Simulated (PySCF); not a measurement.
**C5H6F2: core binding energies at several levels of theory**

How much do the core binding energies of C5H6F2 (`C=C=CC(C)(F)F`) depend on the level of theory, and what does each level cost?

Programs: PySCF 2.14.0, with density-fitted response routines of our own. Each step states its level of theory. These are calculated values for one molecule in the gas phase, unless marked as measured. Atoms count from 0, in the outputs and in this text.

### 1 The starting structure

13 atoms, charge 0, multiplicity 1; geometry from: GFN2-xTB. The atoms were then displaced at random by about 0.01 Å, so the start is not that level's minimum.

Bonds of the start (Å): C0–C1 1.30, C1–C2 1.30, C2–C3 1.46, C3–C4 1.53, C3–F5 1.38, C3–F6 1.39, C0–H7 1.10, C0–H8 1.05, C2–H9 1.10, C4–H10 1.08, C4–H11 1.09, C4–H12 1.08.

### 2 Optimising the geometry at PBE0-D3(BJ)/def2-SVP

The job: settings as JSON, then the geometry in Å.

```
{"job": {"xc": "PBE0", "basis": "def2-SVP", "d3": "d3bj", "grid": 1, "shake": 0.01, "kind": "geom"}, "charge": 0, "multiplicity": 1}
C      2.042880    -0.309000    -1.259450
C      1.271010    -0.453760    -0.224580
C      0.506240    -0.616420     0.814450
C     -0.834690    -0.061340     0.947520
C     -1.380810     0.697700    -0.262820
F     -0.934180     0.740850     2.063480
F     -1.719960    -1.095510     1.237280
H      2.706120     0.562930    -1.357360
H      2.015720    -0.979940    -2.062110
H      0.867650    -1.170150     1.695600
H     -0.733920     1.547920    -0.433550
H     -2.379680     1.060940    -0.041290
H     -1.420560     0.058900    -1.127500
```

On the command line:

```console
$ OMP_NUM_THREADS=1 python probes_run.py task.json out
```

This one command runs all jobs of the session in turn.

Standard output:

```text
step   0  E = -393.05709669  max force = 0.053814
step   1  E = -393.06188810  max force = 0.013889
step   2  E = -393.06247854  max force = 0.003513
step   3  E = -393.06257009  max force = 0.001012
step   4  E = -393.06261629  max force = 0.001566
step   5  E = -393.06265044  max force = 0.001480
step   6  E = -393.06267397  max force = 0.001536
step   7  E = -393.06268848  max force = 0.000820
step   8  E = -393.06269342  max force = 0.000569
step   9  E = -393.06269347  max force = 0.000526
step  10  E = -393.06269574  max force = 0.000457
step  11  E = -393.06269799  max force = 0.000340
optimisation converged
```

Wall time 94 s (1 thread of Arm Neoverse V1, shared host); peak memory 0.5 GiB.

The steps of the relaxation:

```tsv
step	energy from step 0 (eV)	largest force component (eV/Å)
0	0.0000	2.7672
1	-0.1304	0.7142
2	-0.1464	0.1806
3	-0.1489	0.0520
4	-0.1502	0.0805
5	-0.1511	0.0761
6	-0.1518	0.0790
7	-0.1522	0.0422
8	-0.1523	0.0293
9	-0.1523	0.0270
10	-0.1524	0.0235
11	-0.1524	0.0175
```

Close pairs (by a distance rule), those that changed most:

```tsv
bond	before (Å)	after (Å)	change (Å)
C0–H8	1.046	1.095	+0.049
C2–C3	1.457	1.504	+0.047
C3–F6	1.392	1.365	-0.027
C3–C4	1.529	1.504	-0.025
C4–H12	1.076	1.097	+0.022
C4–H10	1.082	1.097	+0.015
C3–F5	1.378	1.365	-0.013
C4–H11	1.086	1.098	+0.012
```

The next job starts from the end point, and lists it.

```tsv
at the end point	value
rotational constants (GHz, main isotopes)	4.850, 1.623, 1.583
dipole moment (D)	2.52
```

### 3 X-ray photoelectron lines: SCAN, X2C

The job: settings as JSON, then the geometry in Å.

```
{"job": {"kind": "xps"}, "charge": 0, "multiplicity": 1}
C      2.045641    -0.289325    -1.293572
C      1.262302    -0.509056    -0.271602
C      0.473138    -0.728914     0.748369
C     -0.888271    -0.114836     0.926311
C     -1.348278     0.828739    -0.150976
F     -0.900984     0.533546     2.126863
F     -1.792073    -1.130080     1.049984
H      2.774024     0.528391    -1.283162
H      1.999038    -0.919176    -2.188113
H      0.781542    -1.401339     1.557667
H     -0.670736     1.689396    -0.216419
H     -2.357948     1.177189     0.103638
H     -1.373751     0.316752    -1.121234
```

Method: delta-SCF UKS SCAN, pcX-2 on the ionised atom, pcseg-1 elsewhere, spin-free X2C.

Standard output:

```text
ground state, core basis on atom 0 (C), 159 functions
  cycle   1  E = -393.71534720  |g| = 7.16e-01
  cycle   2  E = -393.60498657  |g| = 1.09e+00
  cycle   3  E = -393.80995745  |g| = 1.55e-01
  cycle   4  E = -393.81523993  |g| = 4.54e-02
  cycle   5  E = -393.81560057  |g| = 2.93e-02
  cycle   6  E = -393.81583077  |g| = 3.71e-03
  cycle   7  E = -393.81583290  |g| = 1.74e-03
  cycle   8  E = -393.81583357  |g| = 2.97e-04
  E(ground) = -393.81805684 Eh
hole in C 1s of atom 0
  cycle   1  E = -382.54434774  |g| = 1.50e+00
  cycle   2  E = -381.03455025  |g| = 2.12e+00
  cycle   3  E = -382.76669597  |g| = 7.81e-01
  cycle   4  E = -383.02889886  |g| = 4.32e-01
  cycle   5  E = -383.11284191  |g| = 1.41e-01
  cycle   6  E = -383.12040484  |g| = 4.55e-02
  cycle   7  E = -383.12122827  |g| = 1.69e-02
  cycle   8  E = -383.12134586  |g| = 7.65e-03
  cycle   9  E = -383.12140502  |g| = 3.51e-03
  cycle  10  E = -383.12144559  |g| = 3.01e-03
  cycle  11  E = -383.12148143  |g| = 2.39e-03
  cycle  12  E = -383.12152034  |g| = 1.60e-03
  cycle  13  E = -383.12154097  |g| = 1.17e-03
  cycle  14  E = -383.12154241  |g| = 7.40e-04
  cycle  15  E = -383.12154348  |g| = 2.89e-04
  E(ion) = -383.12388316 Eh   <S^2> = 0.7936   hole on atom = 1.000   binding energy = 291.003 eV
ground state, core basis on atom 1 (C), 159 functions
  cycle   1  E = -393.81760986  |g| = 6.15e-02
  cycle   2  E = -393.81701350  |g| = 5.57e-02
  cycle   3  E = -393.81741301  |g| = 3.90e-02
  cycle   4  E = -393.81780401  |g| = 5.82e-03
  cycle   5  E = -393.81781331  |g| = 1.08e-03
  cycle   6  E = -393.81781234  |g| = 3.00e-04
  E(ground) = -393.82100933 Eh
hole in C 1s of atom 1
  cycle   1  E = -382.53137351  |g| = 1.51e+00
  cycle   2  E = -380.84118649  |g| = 2.33e+00
  cycle   3  E = -382.92871156  |g| = 6.47e-01
  cycle   4  E = -383.03232040  |g| = 4.30e-01
  cycle   5  E = -383.10015875  |g| = 1.90e-01
  cycle   6  E = -383.11737316  |g| = 6.97e-02
  cycle   7  E = -383.11985708  |g| = 2.39e-02
  cycle   8  E = -383.12033589  |g| = 1.08e-02
  cycle   9  E = -383.12064141  |g| = 7.69e-03
  cycle  10  E = -383.12090236  |g| = 5.37e-03
  cycle  11  E = -383.12095947  |g| = 2.92e-03
  cycle  12  E = -383.12097980  |g| = 1.98e-03
  cycle  13  E = -383.12098468  |g| = 1.34e-03
  cycle  14  E = -383.12098631  |g| = 5.71e-04
  cycle  15  E = -383.12098589  |g| = 3.12e-04
  E(ion) = -383.12334167 Eh   <S^2> = 0.8920   hole on atom = 1.000   binding energy = 291.098 eV
ground state, core basis on atom 2 (C), 159 functions
  cycle   1  E = -393.81751338  |g| = 6.24e-02
  cycle   2  E = -393.81684303  |g| = 5.86e-02
  cycle   3  E = -393.81734630  |g| = 3.81e-02
  cycle   4  E = -393.81772263  |g| = 5.14e-03
  cycle   5  E = -393.81772940  |g| = 9.85e-04
  cycle   6  E = -393.81772805  |g| = 3.57e-04
  E(ground) = -393.82049689 Eh
hole in C 1s of atom 2
  cycle   1  E = -382.54488565  |g| = 1.52e+00
  cycle   2  E = -381.42843655  |g| = 2.06e+00
  cycle   3  E = -382.92460651  |g| = 6.13e-01
  cycle   4  E = -383.03633499  |g| = 3.94e-01
  cycle   5  E = -383.11487860  |g| = 1.26e-01
  cycle   6  E = -383.12163382  |g| = 3.90e-02
  cycle   7  E = -383.12245139  |g| = 1.04e-02
  cycle   8  E = -383.12252488  |g| = 6.36e-03
  cycle   9  E = -383.12256753  |g| = 3.82e-03
  cycle  10  E = -383.12259702  |g| = 2.81e-03
  cycle  11  E = -383.12262862  |g| = 2.02e-03
  cycle  12  E = -383.12265855  |g| = 1.52e-03
  cycle  13  E = -383.12267794  |g| = 1.07e-03
  cycle  14  E = -383.12268982  |g| = 8.36e-04
  cycle  15  E = -383.12269086  |g| = 4.55e-04
  E(ion) = -383.12547211 Eh   <S^2> = 0.7983   hole on atom = 1.000   binding energy = 291.026 eV
ground state, core basis on atom 3 (C), 159 functions
  cycle   1  E = -393.82410799  |g| = 6.16e-02
  cycle   2  E = -393.82374877  |g| = 4.54e-02
  cycle   3  E = -393.82378501  |g| = 4.24e-02
  cycle   4  E = -393.82424342  |g| = 5.99e-03
  cycle   5  E = -393.82425249  |g| = 1.36e-03
  cycle   6  E = -393.82425381  |g| = 3.73e-04
  E(ground) = -393.82561979 Eh
hole in C 1s of atom 3
  cycle   1  E = -382.40802259  |g| = 1.51e+00
  cycle   2  E = -376.74253378  |g| = 3.45e+00
  cycle   3  E = -382.19818296  |g| = 1.25e+00
  cycle   4  E = -382.86791104  |g| = 5.21e-01
  cycle   5  E = -382.94828435  |g| = 2.04e-01
  cycle   6  E = -382.96264361  |g| = 6.15e-02
  cycle   7  E = -382.96427433  |g| = 2.33e-02
  cycle   8  E = -382.96451595  |g| = 9.43e-03
  cycle   9  E = -382.96456671  |g| = 4.62e-03
  cycle  10  E = -382.96458075  |g| = 2.50e-03
  cycle  11  E = -382.96459032  |g| = 1.40e-03
  cycle  12  E = -382.96459637  |g| = 1.04e-03
  cycle  13  E = -382.96460155  |g| = 7.85e-04
  cycle  14  E = -382.96460601  |g| = 5.85e-04
  cycle  15  E = -382.96461000  |g| = 5.60e-04
  cycle  16  E = -382.96461026  |g| = 3.00e-04
  E(ion) = -382.96821414 Eh   <S^2> = 0.7775   hole on atom = 1.000   binding energy = 295.445 eV
ground state, core basis on atom 4 (C), 159 functions
  cycle   1  E = -393.81404998  |g| = 5.88e-02
  cycle   2  E = -393.81399558  |g| = 2.46e-02
  cycle   3  E = -393.81395255  |g| = 2.72e-02
  cycle   4  E = -393.81412437  |g| = 7.53e-03
  cycle   5  E = -393.81414176  |g| = 8.30e-04
  cycle   6  E = -393.81414176  |g| = 3.93e-04
  E(ground) = -393.81647803 Eh
hole in C 1s of atom 4
  cycle   1  E = -382.55934224  |g| = 1.50e+00
  cycle   2  E = -381.93843832  |g| = 1.78e+00
  cycle   3  E = -383.05353995  |g| = 3.90e-01
  cycle   4  E = -383.08143013  |g| = 2.85e-01
  cycle   5  E = -383.10974452  |g| = 5.76e-02
  cycle   6  E = -383.11058241  |g| = 3.66e-02
  cycle   7  E = -383.11132067  |g| = 9.06e-03
  cycle   8  E = -383.11136153  |g| = 3.59e-03
  cycle   9  E = -383.11136964  |g| = 9.85e-04
  cycle  10  E = -383.11136982  |g| = 6.24e-04
  cycle  11  E = -383.11137060  |g| = 1.93e-04
  E(ion) = -383.11380894 Eh   <S^2> = 0.7672   hole on atom = 1.000   binding energy = 291.234 eV
ground state, core basis on atom 5 (F), 159 functions
  cycle   1  E = -393.85930879  |g| = 1.16e-01
  cycle   2  E = -393.85907065  |g| = 5.14e-02
  cycle   3  E = -393.85887938  |g| = 6.19e-02
  cycle   4  E = -393.85945541  |g| = 7.33e-03
  cycle   5  E = -393.85946745  |g| = 1.74e-03
  cycle   6  E = -393.85946620  |g| = 4.73e-04
  E(ground) = -393.86327357 Eh
hole in F 1s of atom 5
  cycle   1  E = -367.50130889  |g| = 2.58e+00
  cycle   2  E = -366.74710588  |g| = 2.43e+00
  cycle   3  E = -367.94137653  |g| = 9.17e-01
  cycle   4  E = -368.23863654  |g| = 5.51e-01
  cycle   5  E = -368.38448722  |g| = 1.55e-01
  cycle   6  E = -368.39453287  |g| = 7.95e-02
  cycle   7  E = -368.39742959  |g| = 3.41e-02
  cycle   8  E = -368.39804182  |g| = 4.97e-03
  cycle   9  E = -368.39805023  |g| = 2.88e-03
  cycle  10  E = -368.39805401  |g| = 1.05e-03
  cycle  11  E = -368.39805342  |g| = 2.80e-04
  E(ion) = -368.40885368 Eh   <S^2> = 0.7572   hole on atom = 1.000   binding energy = 692.650 eV
```

It took 51 s on 1 thread of Arm Neoverse V1, shared host; peak memory 0.58 GiB.

Binding energies by hole, beside the orbital energy of the ground state; the difference holds orbital relaxation and, for a density functional, its self-interaction error:

```tsv
hole	stands for	environment	ΔSCF (eV)	−ε (eV)	⟨S²⟩
C1s on C0	C0	terminal carbon of a cumulated C=C=C unit	291.00	274.4	0.794
C1s on C1	C1	central carbon of an allene	291.10 (doubtful)	274.7	0.892
C1s on C2	C2	terminal carbon of a cumulated C=C=C unit	291.03	274.4	0.798
C1s on C3	C3	allylic fully substituted sp3 carbon bonded to 2 F	295.45	278.3	0.778
C1s on C4	C4	methyl carbon	291.23	273.9	0.767
F1s on F5	F5, F6	fluorine of a CF2 group	692.65	666.8	0.757
```

Each hole run stands for the others of its class of like atoms.

Doubtful: the ion did not converge, its hole moved, or its ⟨S²⟩ is well above 0.75.

### 4 Core holes by ΔSCF: B3LYP, X2C

The job, as its differences from that of step 3:

```diff
@@ -1,2 +1,2 @@
-{"job": {"kind": "xps"}, "charge": 0, "multiplicity": 1}
+{"job": {"kind": "xps", "xc": "B3LYP"}, "charge": 0, "multiplicity": 1}
 C      2.045641    -0.289325    -1.293572
```

With the program's defaults for keys left out, this is: delta-SCF UKS B3LYP, pcX-2 on the ionised atom, pcseg-1 elsewhere, spin-free X2C.

Standard output:

```text
ground state, core basis on atom 0 (C), 159 functions
  cycle   1  E = -393.86771838  |g| = 7.14e-01
  cycle   2  E = -393.77324059  |g| = 1.05e+00
  cycle   3  E = -393.96211353  |g| = 1.09e-01
  cycle   4  E = -393.96469468  |g| = 4.00e-02
  cycle   5  E = -393.96504628  |g| = 1.75e-02
  cycle   6  E = -393.96512082  |g| = 2.59e-03
  cycle   7  E = -393.96512207  |g| = 7.06e-04
  cycle   8  E = -393.96512354  |g| = 8.98e-05
  E(ground) = -393.96521160 Eh
hole in C 1s of atom 0
  cycle   1  E = -382.69651482  |g| = 1.51e+00
  cycle   2  E = -381.87075912  |g| = 1.87e+00
  cycle   3  E = -383.12851924  |g| = 5.07e-01
  cycle   4  E = -383.19787722  |g| = 3.61e-01
  cycle   5  E = -383.26284438  |g| = 7.56e-02
  cycle   6  E = -383.26519234  |g| = 1.92e-02
  cycle   7  E = -383.26538914  |g| = 3.75e-03
  cycle   8  E = -383.26540288  |g| = 2.16e-03
  cycle   9  E = -383.26540851  |g| = 1.01e-03
  cycle  10  E = -383.26541194  |g| = 7.27e-04
  cycle  11  E = -383.26541193  |g| = 2.38e-04
  E(ion) = -383.26550368 Eh   <S^2> = 0.7665   hole on atom = 1.000   binding energy = 291.154 eV
ground state, core basis on atom 1 (C), 159 functions
  cycle   1  E = -393.96750330  |g| = 4.50e-02
  cycle   2  E = -393.96729917  |g| = 3.51e-02
  cycle   3  E = -393.96746107  |g| = 2.40e-02
  cycle   4  E = -393.96760429  |g| = 1.75e-03
  cycle   5  E = -393.96760560  |g| = 2.27e-04
  E(ground) = -393.96768265 Eh
hole in C 1s of atom 1
  cycle   1  E = -382.68590905  |g| = 1.52e+00
  cycle   2  E = -381.82940321  |g| = 1.97e+00
  cycle   3  E = -383.19386920  |g| = 4.04e-01
  cycle   4  E = -383.25077652  |g| = 1.82e-01
  cycle   5  E = -383.26275620  |g| = 4.78e-02
  cycle   6  E = -383.26362259  |g| = 1.54e-02
  cycle   7  E = -383.26377839  |g| = 5.59e-03
  cycle   8  E = -383.26385139  |g| = 4.52e-03
  cycle   9  E = -383.26389136  |g| = 2.41e-03
  cycle  10  E = -383.26390834  |g| = 9.89e-04
  cycle  11  E = -383.26390894  |g| = 3.90e-04
  E(ion) = -383.26398862 Eh   <S^2> = 0.7942   hole on atom = 1.000   binding energy = 291.262 eV
ground state, core basis on atom 2 (C), 159 functions
  cycle   1  E = -393.96668739  |g| = 4.44e-02
  cycle   2  E = -393.96651770  |g| = 3.22e-02
  cycle   3  E = -393.96662348  |g| = 2.43e-02
  cycle   4  E = -393.96677097  |g| = 2.26e-03
  cycle   5  E = -393.96677077  |g| = 3.36e-04
  E(ground) = -393.96699321 Eh
hole in C 1s of atom 2
  cycle   1  E = -382.69795639  |g| = 1.52e+00
  cycle   2  E = -381.86326130  |g| = 1.93e+00
  cycle   3  E = -383.16416072  |g| = 4.59e-01
  cycle   4  E = -383.22339970  |g| = 2.93e-01
  cycle   5  E = -383.26480029  |g| = 7.50e-02
  cycle   6  E = -383.26716679  |g| = 1.96e-02
  cycle   7  E = -383.26737569  |g| = 4.82e-03
  cycle   8  E = -383.26739098  |g| = 2.56e-03
  cycle   9  E = -383.26739883  |g| = 1.25e-03
  cycle  10  E = -383.26740160  |g| = 6.70e-04
  cycle  11  E = -383.26740191  |g| = 2.19e-04
  E(ion) = -383.26757187 Eh   <S^2> = 0.7665   hole on atom = 1.000   binding energy = 291.146 eV
ground state, core basis on atom 3 (C), 159 functions
  cycle   1  E = -393.97209386  |g| = 5.15e-02
  cycle   2  E = -393.97194571  |g| = 4.39e-02
  cycle   3  E = -393.97224764  |g| = 1.66e-02
  cycle   4  E = -393.97228973  |g| = 4.61e-03
  cycle   5  E = -393.97229360  |g| = 7.28e-04
  cycle   6  E = -393.97229354  |g| = 2.06e-04
  E(ground) = -393.97257624 Eh
hole in C 1s of atom 3
  cycle   1  E = -382.56068253  |g| = 1.51e+00
  cycle   2  E = -379.11976143  |g| = 3.11e+00
  cycle   3  E = -382.91587724  |g| = 6.07e-01
  cycle   4  E = -383.01773608  |g| = 4.71e-01
  cycle   5  E = -383.10753862  |g| = 9.08e-02
  cycle   6  E = -383.11062442  |g| = 3.27e-02
  cycle   7  E = -383.11110912  |g| = 1.04e-02
  cycle   8  E = -383.11115107  |g| = 4.23e-03
  cycle   9  E = -383.11116089  |g| = 1.65e-03
  cycle  10  E = -383.11116272  |g| = 1.17e-03
  cycle  11  E = -383.11116412  |g| = 3.46e-04
  E(ion) = -383.11141113 Eh   <S^2> = 0.7617   hole on atom = 1.000   binding energy = 295.547 eV
ground state, core basis on atom 4 (C), 159 functions
  cycle   1  E = -393.96378440  |g| = 4.52e-02
  cycle   2  E = -393.96373103  |g| = 2.58e-02
  cycle   3  E = -393.96378262  |g| = 1.96e-02
  cycle   4  E = -393.96386295  |g| = 4.58e-03
  cycle   5  E = -393.96386930  |g| = 5.45e-04
  cycle   6  E = -393.96386940  |g| = 1.93e-04
  E(ground) = -393.96390205 Eh
hole in C 1s of atom 4
  cycle   1  E = -382.71257768  |g| = 1.51e+00
  cycle   2  E = -382.28068940  |g| = 1.67e+00
  cycle   3  E = -383.22389988  |g| = 2.97e-01
  cycle   4  E = -383.24629792  |g| = 1.80e-01
  cycle   5  E = -383.25683975  |g| = 2.76e-02
  cycle   6  E = -383.25709322  |g| = 1.39e-02
  cycle   7  E = -383.25719787  |g| = 3.31e-03
  cycle   8  E = -383.25720481  |g| = 1.25e-03
  cycle   9  E = -383.25720499  |g| = 3.50e-04
  E(ion) = -383.25725037 Eh   <S^2> = 0.7593   hole on atom = 1.000   binding energy = 291.343 eV
ground state, core basis on atom 5 (F), 159 functions
  cycle   1  E = -394.01434458  |g| = 8.16e-02
  cycle   2  E = -394.01421162  |g| = 4.24e-02
  cycle   3  E = -394.01426353  |g| = 3.79e-02
  cycle   4  E = -394.01446581  |g| = 2.66e-03
  cycle   5  E = -394.01446725  |g| = 9.09e-04
  cycle   6  E = -394.01446791  |g| = 1.94e-04
  E(ground) = -394.01427736 Eh
hole in F 1s of atom 5
  cycle   1  E = -367.66714263  |g| = 2.60e+00
  cycle   2  E = -367.46142527  |g| = 2.23e+00
  cycle   3  E = -368.46729908  |g| = 5.00e-01
  cycle   4  E = -368.50430655  |g| = 3.91e-01
  cycle   5  E = -368.57011616  |g| = 5.19e-02
  cycle   6  E = -368.57108318  |g| = 2.30e-02
  cycle   7  E = -368.57132076  |g| = 6.41e-03
  cycle   8  E = -368.57134157  |g| = 1.75e-03
  cycle   9  E = -368.57134289  |g| = 4.92e-04
  E(ion) = -368.57108468 Eh   <S^2> = 0.7549   hole on atom = 1.000   binding energy = 692.345 eV
```

It took 54 s on 1 thread of Arm Neoverse V1, shared host; peak memory 0.63 GiB.

The holes in one table. −ε is the ground-state orbital energy:

```tsv
hole	stands for	environment	ΔSCF (eV)	−ε (eV)	⟨S²⟩
C1s on C0	C0	terminal carbon of a cumulated C=C=C unit	291.15	277.7	0.766
C1s on C1	C1	central carbon of an allene	291.26	278.1	0.794
C1s on C2	C2	terminal carbon of a cumulated C=C=C unit	291.15	277.7	0.766
C1s on C3	C3	allylic fully substituted sp3 carbon bonded to 2 F	295.55	281.6	0.762
C1s on C4	C4	methyl carbon	291.34	277.2	0.759
F1s on F5	F5, F6	fluorine of a CF2 group	692.34	672.3	0.755
```

Each hole run stands for the others of its class of like atoms.

(Part 1 of 4 ends here.)
